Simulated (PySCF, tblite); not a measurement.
**C₈H₁₂BP: geometry, infrared bands and NMR shifts**

Aim: predict the infrared bands and NMR shifts of C₈H₁₂BP (`[BH3-][P@@H+]1CCc2ccccc21`).

Programs: tblite 0.8.0 and PySCF 2.14.0, with density-fitted response routines of our own. Each step states its level of theory. These are calculated values for one molecule in the gas phase, unless marked as measured. Atoms count from 0, in the outputs and in this text.

### 1 The starting structure

22 atoms, charge 0, multiplicity 1; geometry from: force field or distance geometry start.

Bonds of the start (Å): B0–P1 1.85, P1–C2 1.86, C2–C3 1.48, C3–C4 1.45, C4–C5 1.39, C5–C6 1.38, C6–C7 1.38, C7–C8 1.38, C8–C9 1.38, C9–P1 1.80, C9–C4 1.37, B0–H10 1.18, B0–H11 1.21, B0–H12 1.19, P1–H13 1.38, C2–H14 1.11, C2–H15 1.11, C3–H16 1.12, C3–H17 1.14, C5–H18 1.10, C6–H19 1.10, C7–H20 1.08, C8–H21 1.09.

### 2 Geometry optimisation with GFN2-xTB

What the job is given:

```
{"job": {"kind": "relax", "xc": "GFN2-xTB", "basis": "xTB"}, "charge": 0, "multiplicity": 1}
B     -2.702000     1.024300     0.056100
P     -1.409900    -0.034300    -0.739700
C     -1.334600    -1.615000     0.234300
C      0.098700    -1.909300     0.033400
C      0.918300    -0.712200     0.077800
C      2.258000    -0.576000     0.442000
C      2.853500     0.665100     0.384000
C      2.212600     1.815100    -0.016000
C      0.887700     1.673100    -0.387500
C      0.281600     0.433500    -0.328300
H     -2.320400     1.930200     0.701800
H     -3.400600     0.358600     0.790300
H     -3.457400     1.425800    -0.777100
H     -1.598000    -0.250500    -2.087800
H     -1.622800    -1.403300     1.281300
H     -2.021900    -2.325500    -0.267600
H      0.171000    -2.469400    -0.935500
H      0.472600    -2.621400     0.843000
H      2.816000    -1.462000     0.782400
H      3.904100     0.771800     0.684800
H      2.699100     2.778000    -0.049100
H      0.284100     2.522700    -0.723400
```

Run with:

```
$ OMP_NUM_THREADS=1 python probes_run.py task.json out
```

The driver reads the jobs from task.json and runs them one after another.

The log of the run:

```text
step      E/eV     max force
  0    -733.77038    4.125
  1    -734.16841    1.746
  2    -734.33549    1.208
  3    -734.49537    0.930
  4    -734.55775    0.564
  5    -734.58584    0.412
  6    -734.60489    0.351
  7    -734.62363    0.409
  8    -734.64151    0.358
  9    -734.65383    0.268
 10    -734.66168    0.187
 11    -734.66660    0.214
 12    -734.66981    0.151
 13    -734.67252    0.129
 14    -734.67460    0.101
 15    -734.67600    0.117
 16    -734.67683    0.081
 17    -734.67746    0.062
 18    -734.67822    0.102
 19    -734.67923    0.128
 20    -734.68039    0.117
 21    -734.68153    0.071
 22    -734.68264    0.075
 23    -734.68392    0.119
 24    -734.68545    0.123
 25    -734.68696    0.089
 26    -734.68816    0.068
 27    -734.68919    0.081
 28    -734.69027    0.109
 29    -734.69149    0.091
 30    -734.69276    0.081
 31    -734.69396    0.081
 32    -734.69507    0.074
 33    -734.69616    0.076
 34    -734.69715    0.071
 35    -734.69810    0.071
 36    -734.69906    0.070
 37    -734.70002    0.074
 38    -734.70094    0.059
 39    -734.70179    0.064
 40    -734.70259    0.069
 41    -734.70338    0.076
 42    -734.70420    0.068
 43    -734.70510    0.070
 44    -734.70624    0.090
 45    -734.70760    0.125
 46    -734.70939    0.099
 47    -734.71176    0.104
 48    -734.71583    0.141
 49    -734.71869    0.190
 50    -734.72191    0.186
 51    -734.72743    0.147
 52    -734.73111    0.135
 53    -734.73644    0.194
 54    -734.73897    0.151
 55    -734.74207    0.113
 56    -734.74616    0.159
 57    -734.74850    0.199
 58    -734.75235    0.161
 59    -734.75469    0.099
 60    -734.75572    0.090
 61    -734.75699    0.084
 62    -734.75879    0.096
 63    -734.76014    0.091
 64    -734.76151    0.104
 65    -734.76269    0.090
 66    -734.76407    0.075
 67    -734.76552    0.094
 68    -734.76682    0.067
 69    -734.76785    0.086
 70    -734.76870    0.073
 71    -734.76945    0.104
 72    -734.77036    0.067
 73    -734.77130    0.054
 74    -734.77189    0.057
 75    -734.77251    0.074
 76    -734.77325    0.070
 77    -734.77402    0.067
 78    -734.77485    0.067
 79    -734.77567    0.062
 80    -734.77636    0.058
 81    -734.77678    0.034
 82    -734.77701    0.030
 83    -734.77718    0.031
 84    -734.77734    0.028
 85    -734.77747    0.022
 86    -734.77757    0.025
 87    -734.77765    0.023
 88    -734.77774    0.020
 89    -734.77784    0.023
 90    -734.77795    0.023
 91    -734.77805    0.021
 92    -734.77815    0.025
 93    -734.77826    0.022
 94    -734.77836    0.023
 95    -734.77845    0.023
 96    -734.77851    0.020
 97    -734.77857    0.016
 98    -734.77861    0.014
 99    -734.77865    0.015
100    -734.77869    0.015
101    -734.77872    0.013
102    -734.77876    0.011
103    -734.77879    0.013
104    -734.77883    0.014
105    -734.77887    0.014
106    -734.77890    0.012
107    -734.77894    0.013
108    -734.77898    0.015
109    -734.77902    0.014
110    -734.77905    0.014
111    -734.77910    0.015
112    -734.77915    0.018
113    -734.77920    0.017
114    -734.77924    0.014
115    -734.77928    0.017
116    -734.77933    0.016
117    -734.77940    0.022
118    -734.77947    0.021
119    -734.77954    0.016
120    -734.77958    0.015
121    -734.77962    0.013
122    -734.77964    0.011
123    -734.77966    0.010
124    -734.77967    0.009
```

Along the way: (not every step is listed)

| step | energy from step 0 (eV) | largest force (eV/Å) |
| --- | --- | --- |
| 0 | 0.0000 | 4.1252 |
| 1 | -0.3980 | 1.7462 |
| 2 | -0.5651 | 1.2080 |
| 3 | -0.7250 | 0.9296 |
| 4 | -0.7874 | 0.5643 |
| 5 | -0.8155 | 0.4122 |
| 6 | -0.8345 | 0.3506 |
| 7 | -0.8533 | 0.4088 |
| 8 | -0.8711 | 0.3580 |
| 19 | -0.9088 | 0.1277 |
| 30 | -0.9224 | 0.0809 |
| 41 | -0.9330 | 0.0762 |
| 52 | -0.9607 | 0.1354 |
| 63 | -0.9898 | 0.0912 |
| 74 | -1.0015 | 0.0571 |
| 85 | -1.0071 | 0.0222 |
| 96 | -1.0081 | 0.0200 |
| 107 | -1.0086 | 0.0133 |
| 118 | -1.0091 | 0.0213 |
| 119 | -1.0092 | 0.0164 |
| 120 | -1.0092 | 0.0153 |
| 121 | -1.0092 | 0.0134 |
| 122 | -1.0093 | 0.0114 |
| 123 | -1.0093 | 0.0103 |
| 124 | -1.0093 | 0.0091 |

Distances of close pairs at the start and the end, largest changes first:

| bond | before (Å) | after (Å) | change (Å) |
| --- | --- | --- | --- |
| B0–P1 | 1.850 | 1.913 | +0.063 |
| C2–C3 | 1.477 | 1.533 | +0.056 |
| C3–C4 | 1.451 | 1.502 | +0.050 |
| C3–H17 | 1.141 | 1.091 | -0.050 |
| C3–H16 | 1.121 | 1.095 | -0.027 |
| P1–H13 | 1.378 | 1.403 | +0.025 |
| C4–C9 | 1.372 | 1.397 | +0.024 |
| B0–H11 | 1.213 | 1.191 | -0.022 |

The end geometry stands in the next job.

### 3 Vibrational analysis with GFN2-xTB

What the job is given:

```
{"job": {"kind": "ir", "xc": "GFN2-xTB", "basis": "xTB"}, "charge": 0, "multiplicity": 1}
B     -2.905740     1.183122     0.049231
P     -1.531392    -0.003515    -0.553716
C     -1.295188    -1.640194     0.266483
C      0.187558    -2.002239     0.122336
C      0.961440    -0.715770     0.082035
C      2.309289    -0.573885     0.355617
C      2.898241     0.678818     0.264250
C      2.150013     1.787475    -0.098021
C      0.799133     1.655319    -0.377625
C      0.214419     0.403341    -0.292372
H     -2.637141     1.342267     1.201826
H     -3.929626     0.602094    -0.130730
H     -2.790267     2.167198    -0.611738
H     -1.469288    -0.404572    -1.896848
H     -1.554919    -1.497677     1.320367
H     -1.962215    -2.400517    -0.141997
H      0.353404    -2.540657    -0.816420
H      0.523559    -2.646918     0.936305
H      2.898219    -1.433357     0.642490
H      3.949583     0.790397     0.484842
H      2.621177     2.757296    -0.157228
H      0.199330     2.511360    -0.649935
```

The log of the run:

```text
mode    cm-1     km/mol
  1      77.7      5.01
  2      91.4      4.31
  3     128.7      0.70
  4     169.0      0.13
  5     180.7      0.23
  6     240.7      1.26
  7     322.4      1.43
  8     379.9      1.20
  9     400.2      4.22
 10     448.0      1.67
 11     476.5      2.37
 12     548.5      4.80
 13     565.5      1.00
 14     647.9      4.12
 15     665.8     25.08
 16     709.3     17.74
 17     726.9     21.39
 18     749.0     12.21
 19     762.1      9.70
 20     776.0     11.17
 21     809.4     17.88
 22     856.8     32.29
 23     875.0    112.31
 24     883.8      3.32
 25     914.4      0.65
 26     930.4      0.65
 27     965.6     21.61
 28    1015.3      1.50
 29    1051.3      5.57
 30    1079.6    159.77
 31    1080.4     16.26
 32    1097.2      4.94
 33    1144.0      8.32
 34    1161.0      0.70
 35    1177.8      0.51
 36    1197.7     32.99
 37    1201.5     33.42
 38    1221.8      5.13
 39    1239.1      2.72
 40    1246.4      0.62
 41    1287.5      0.84
 42    1331.4      1.56
 43    1432.4      2.88
 44    1437.4      0.54
 45    1447.6     11.63
 46    1467.0      3.46
 47    1579.7      1.59
 48    1592.4      5.97
 49    2203.8    297.95
 50    2414.6    146.00
 51    2439.5    155.78
 52    2446.2    167.89
 53    2934.8      3.44
 54    2944.8     33.08
 55    2979.9     17.18
 56    2984.3     29.39
 57    3074.0     14.37
 58    3079.2      3.51
 59    3085.7     47.20
 60    3095.0     49.90
```

Which atoms move in the most intense modes:

| cm⁻¹ | km/mol | atoms |
| --- | --- | --- |
| 875 | 112.3 | H13 48 % |
| 1080 | 159.8 | H10 27 %, H11 25 %, H12 25 %, B0 15 % |
| 2204 | 297.9 | H13 97 % |
| 2415 | 146.0 | H10 91 % |
| 2440 | 155.8 | H12 66 %, H11 25 % |
| 2446 | 167.9 | H11 68 %, H12 27 % |
| 3086 | 47.2 | H19 35 %, H21 31 %, H20 13 %, H18 12 % |
| 3095 | 49.9 | H20 44 %, H19 34 % |

### 4 Nuclear shieldings: PBE0/pcSseg-1

Settings changed since step 3:

```diff
@@ -1,2 +1,2 @@
-{"job": {"kind": "ir", "xc": "GFN2-xTB", "basis": "xTB"}, "charge": 0, "multiplicity": 1}
+{"job": {"kind": "nmr", "xc": "PBE0", "basis": "pcSseg-1"}, "charge": 0, "multiplicity": 1}
 B     -2.905740     1.183122     0.049231
```

Level: GIAO PBE0/pcSseg-1 NMR shielding, non-relativistic, gas phase.

The log of the run:

```text
coarse grid: 18840 points
cycle   1  E = -677.5406672344  dE =  1.677e+00  |g| = 4.893e-01  |ddm| = 4.565e+00
cycle   2  E = -677.5446486375  dE = -3.981e-03  |g| = 4.876e-01  |ddm| = 1.409e+00
cycle   3  E = -677.6159096707  dE = -7.126e-02  |g| = 6.570e-02  |ddm| = 6.999e-01
cycle   4  E = -677.6165829315  dE = -6.733e-04  |g| = 4.529e-02  |ddm| = 1.268e-01
cycle   5  E = -677.6171281577  dE = -5.452e-04  |g| = 1.081e-02  |ddm| = 6.022e-02
cycle   6  E = -677.6171603255  dE = -3.217e-05  |g| = 1.881e-03  |ddm| = 1.792e-02
cycle   7  E = -677.6171612107  dE = -8.852e-07  |g| = 4.850e-04  |ddm| = 2.393e-03
final grid: 177264 points
cycle   8  E = -677.6778261707  dE = -5.684e-05  |g| = 8.768e-03  |ddm| = 6.036e-02
cycle   9  E = -677.6778230807  dE =  3.090e-06  |g| = 9.593e-03  |ddm| = 2.074e-02
cycle  10  E = -677.6778471480  dE = -2.407e-05  |g| = 9.829e-04  |ddm| = 1.172e-02
cycle  11  E = -677.6778473783  dE = -2.303e-07  |g| = 4.032e-04  |ddm| = 1.693e-03
cycle  12  E = -677.6778474202  dE = -4.188e-08  |g| = 1.152e-04  |ddm| = 5.517e-04
cycle  13  E = -677.6778474238  dE = -3.637e-09  |g| = 3.128e-05  |ddm| = 1.660e-04
cycle  14  E = -677.6778474241  dE = -2.481e-10  |g| = 9.516e-06  |ddm| = 4.334e-05
converged SCF energy = -677.6778474241

GIAO shielding tensors (ppm)
atom      isotropic    diamagn.    paramagn.     s11        s22        s33       span
  0 B      151.319     189.145     -37.826    145.844    150.185    157.927     12.083
  1 P      337.947     967.793    -629.846    233.694    357.300    422.847    189.153
  2 C      158.181     256.520     -98.339    129.835    167.600    177.108     47.272
  3 C      149.685     248.449     -98.765    121.762    158.255    169.037     47.275
  4 C       32.989     261.239    -228.251    -64.286     11.339    151.913    216.199
  5 C       56.690     249.054    -192.365    -46.068     44.934    171.203    217.272
  6 C       50.043     254.956    -204.912    -60.283     32.792    177.621    237.903
  7 C       53.907     254.572    -200.665    -54.249     37.624    178.346    232.596
  8 C       48.901     250.486    -201.586    -62.854     30.420    179.135    241.989
  9 C       49.607     268.337    -218.730    -43.429     37.111    155.140    198.569
 10 H       30.883      29.089       1.794     27.673     29.479     35.497      7.824
 11 H       30.651      28.129       2.523     26.550     29.358     36.046      9.496
 12 H       30.419      28.794       1.626     26.400     29.134     35.725      9.325
 13 H       25.924      29.994      -4.070     23.059     23.419     31.294      8.235
 14 H       29.501      32.145      -2.644     23.924     28.930     35.649     11.725
 15 H       29.449      30.401      -0.952     24.080     27.688     36.579     12.499
 16 H       28.433      30.584      -2.151     23.299     27.477     34.524     11.225
 17 H       28.416      30.949      -2.533     22.275     27.558     35.414     13.140
 18 H       24.065      31.771      -7.706     19.862     23.895     28.439      8.577
 19 H       23.994      29.206      -5.211     20.497     24.780     26.707      6.211
 20 H       24.049      29.969      -5.920     20.409     24.849     26.889      6.480
 21 H       23.584      32.641      -9.058     18.874     22.856     29.021     10.147
```

Wall time 61 s (1 thread of Intel Xeon Platinum 8488C, shared host); peak memory 1 GiB.

Shifts follow as δ = σ(reference) − σ, with reference shieldings (ppm) from runs at the same level and on the same kind of geometry: 1H TMS 31.72, 13C TMS 186.9, 31P H3PO4 318.4, 11B BF3·OEt2 100.1. The references are single molecules in the gas phase, so shifts against H2O, NH3, PH3, H3PO4 or CFCl3 are not on the usual liquid scales and can be off by tens of ppm. Atoms listed in one row are averaged.

| atoms | environment | σ (ppm) | δ (ppm) | δ scaled to CDCl3 |
| --- | --- | --- | --- | --- |
| C4 | substituted aromatic carbon | 33.0 | 153.9 | 148.3 |
| C8 | aromatic CH | 48.9 | 138.0 | 132.8 |
| C9 | substituted aromatic carbon | 49.6 | 137.3 | 132.1 |
| C6 | aromatic CH | 50.0 | 136.9 | 131.7 |
| C7 | aromatic CH | 53.9 | 133.0 | 127.9 |
| C5 | aromatic CH | 56.7 | 130.2 | 125.2 |
| C3 | sp3 CH2 on an aromatic ring | 149.7 | 37.2 | 34.4 |
| C2 | sp3 CH2 bonded to P | 158.2 | 28.7 | 26.1 |
| H21 | hydrogen on an aromatic CH | 23.58 | 8.13 | 7.77 |
| H19 | hydrogen on an aromatic CH | 23.99 | 7.72 | 7.39 |
| H20 | hydrogen on an aromatic CH | 24.05 | 7.67 | 7.33 |
| H18 | hydrogen on an aromatic CH | 24.07 | 7.65 | 7.32 |
| H13 | hydrogen on a phosphorus bonded to 2 C, B, in a 5-membered ring | 25.92 | 5.79 | – |
| H17 | hydrogen on an sp3 CH2 on an aromatic ring | 28.42 | 3.30 | 3.22 |
| H16 | hydrogen on an sp3 CH2 on an aromatic ring | 28.43 | 3.28 | 3.20 |
| H15 | hydrogen on an sp3 CH2 bonded to P | 29.45 | 2.27 | 2.24 |
| H14 | hydrogen on an sp3 CH2 bonded to P | 29.50 | 2.22 | 2.19 |
| H10, H11, H12 | hydrogen on a boron bonded to P | 30.65 | 1.07 | – |
| B0 | boron bonded to P, 3 H | 151.3 | -51.3 | – |
| P1 | phosphorus bonded to 2 C, B, H, in a 5-membered ring | 337.9 | -19.6 | – |

The scaled column applies a straight-line fit of computed shieldings to shifts measured in CDCl3 (root-mean-square error 0.16 ppm for H, 1.9 ppm for C).

The run also stored atomic charges by several schemes (e):

| atoms | Mulliken | IAO | Hirshfeld | ESP fit |
| --- | --- | --- | --- | --- |
| B0 | -0.20 | -0.67 | -0.16 | -0.31 |
| P1 | 0.50 | 0.90 | 0.35 | 0.44 |
| C2 | -0.44 | -0.45 | -0.10 | -0.18 |
| C3 | -0.09 | -0.27 | -0.06 | -0.20 |
| C4 | -0.19 | 0.01 | 0.01 | 0.26 |
| C5 | -0.02 | -0.16 | -0.05 | -0.33 |
| C6 | -0.07 | -0.14 | -0.04 | -0.05 |
| C7 | -0.06 | -0.15 | -0.04 | -0.22 |
| C8 | -0.03 | -0.13 | -0.04 | -0.10 |
| C9 | -0.41 | -0.23 | -0.05 | -0.18 |

Mayer bond orders: B0–P1 0.87, P1–C2 0.93, C2–C3 1.03, C3–C4 1.03, C4–C5 1.44, C5–C6 1.43, C6–C7 1.43, C7–C8 1.44, C8–C9 1.45, C9–P1 0.89, C9–C4 1.36.

Ring of atoms P1, C2, C3, C4, C9: NICS(0) -1.9, NICS(1) -2.9, NICS(1)zz 0.7 ppm (means of both faces).

Ring of atoms C4, C5, C6, C7, C8, C9: NICS(0) -8.2, NICS(1) -11.2, NICS(1)zz -27.6 ppm (means of both faces).

The fields below are evaluated on a grid from the run's orbitals.

Frontier orbitals at PBE0/pcSseg-1, with the share of their density that lies nearest to each atom:

| orbital | energy (eV) | lies on |
| --- | --- | --- |
| HOMO | -7.53 | C4, C7 about 23 % each; C9 14 %; C6 10 % |
| LUMO | -0.97 | C6, C9 about 20 % each; C8 14 %; C5 10 % |

ELF in a plane through or near 13 of the atoms.

Ten even steps from ' ' (0.00) to '@' (1.00):
```
                                                        
                                                        
                                                        
                        ::::..      ..                  
              ....    ..++**==    ++@@@@==              
            --%%%%..  ..++##++----%%@@@@%%              
            %%@@@@##  ..++==--%%++%%@@@@##              
            ==@@@@##++++%%%%**%%::::**==..              
              ====..%%::**++..==%%@@++..                
      ..**##==##@@****++##%%====::..++==..::**==        
      **@@@@@@..--++  ::++--++##::==####==@@@@@@++      
      ==@@@@%%++%%##::==%%++**##++##@@==**@@@@@@##      
        ......++==--%%--==**::..--++==..--@@@@@@++      
            ::%%%%--##++==%%++    ==@@@@@@==--::        
          ..%%@@@@@@..--@@@@@@    ##@@@@@@**..          
          ..@@@@@@%%  ::@@@@@@    ##@@@@@@**            
            ::%%%%--    --##--    ::%%@@%%..            
                                                        
                                                        
                                                        
```
The map spans 13.2 Å across and 10.7 Å up, centred on the molecule. Atoms in the plane (x, y in Å): C2 (1.4, 1.6), C3 (0.0, 2.0), C4 (-0.9, 0.8), C5 (-2.3, 0.8), C6 (-3.0, -0.4), C7 (-2.3, -1.6), C8 (-0.9, -1.6), C9 (-0.2, -0.4), H11 (3.9, -0.9), H12 (2.6, -2.4), H15 (2.1, 2.2), H20 (-2.8, -2.6), H21 (-0.4, -2.5).

log10 of the density (e/Å³) in the same plane.

Ten even steps from ' ' (-4.0) to '@' (1.6):
```
                                                        
                          ....                          
                    ..::::::::::......                  
              ......::--======--------::..              
          ..::--------==++****++==++++==--..            
          ::--========++**####********++==::            
        ..--==++**++++++**@@@@########**==::..          
        ..--==**####****########%%##**++==::..          
      ..::====**##%%####@@##****####**++==--::::..      
    ..--==++**##############****####**++======--::..    
    ::--++**######**++**##@@####%%%%##**++**++==--::    
    ::--==****######****######****####****##**++--::    
    ..::--==++**##@@####%%##**++++****##******==--::    
      ..::--++**############++====++**##**++==--::..    
        ..--++**##**++****##++====++**##**++--::..      
        ..--==++**++==++++++++----==++++++==--::..      
          ..--====--------==--::::----==----::..        
            ..::::..................::::::....          
                                                        
                                                        
```
The map spans 13.2 Å across and 10.7 Å up, centred on the molecule. Atoms in the plane (x, y in Å): C2 (1.4, 1.6), C3 (0.0, 2.0), C4 (-0.9, 0.8), C5 (-2.3, 0.8), C6 (-3.0, -0.4), C7 (-2.3, -1.6), C8 (-0.9, -1.6), C9 (-0.2, -0.4), H11 (3.9, -0.9), H12 (2.6, -2.4), H15 (2.1, 2.2), H20 (-2.8, -2.6), H21 (-0.4, -2.5).

On the surface of density 0.002 e/bohr³ the electrostatic potential runs from -1.42 to 1.12 V.

### 5 Results

| quantity | value |
| --- | --- |
| strongest single infrared mode (GFN2-xTB) | 2204 cm⁻¹, 298 km/mol |
| zero-point energy (GFN2-xTB) | 107.9 kcal/mol |
| 13C shifts against TMS (PBE0/pcSseg-1) | 153.9, 138.0, 137.3, 136.9, 133.0, 130.2, 37.2, 28.7 ppm |
| 1H shifts against TMS (PBE0/pcSseg-1, means over atoms taken as alike) | 8.13, 7.72, 7.67, 7.65, 5.79, 3.30, 3.28, 2.27, 2.22, 1.07 ppm |
| 11B shifts against BF3·OEt2 (PBE0/pcSseg-1) | -51.3 ppm |
| 31P shifts against H3PO4 (PBE0/pcSseg-1) | -19.6 ppm |
| surface potential, least and greatest | -1.42 V and 1.12 V |

**Reading.** Over 124 steps the energy fell by 1.009 eV; of the close pairs, B0–P1 changed most, 1.850 to 1.913 Å. All 60 modes are real, so the xTB geometry is a minimum. The strongest single mode, at 2204 cm⁻¹, moves mainly H13. GFN2-xTB is a fitted tight-binding method: band positions and strengths are rough. Its intensities can rank the bands wrongly. NICS(1)zz of -28 ppm above the planar ring from C4 marks a diatropic (aromatic) ring current. At PBE0/pcSseg-1, counted by nearest atom on the grid, the HOMO lies on C4, C7 about 23 % each; C9 14 %, the LUMO on C6, C9 about 20 % each; C8 14 %.
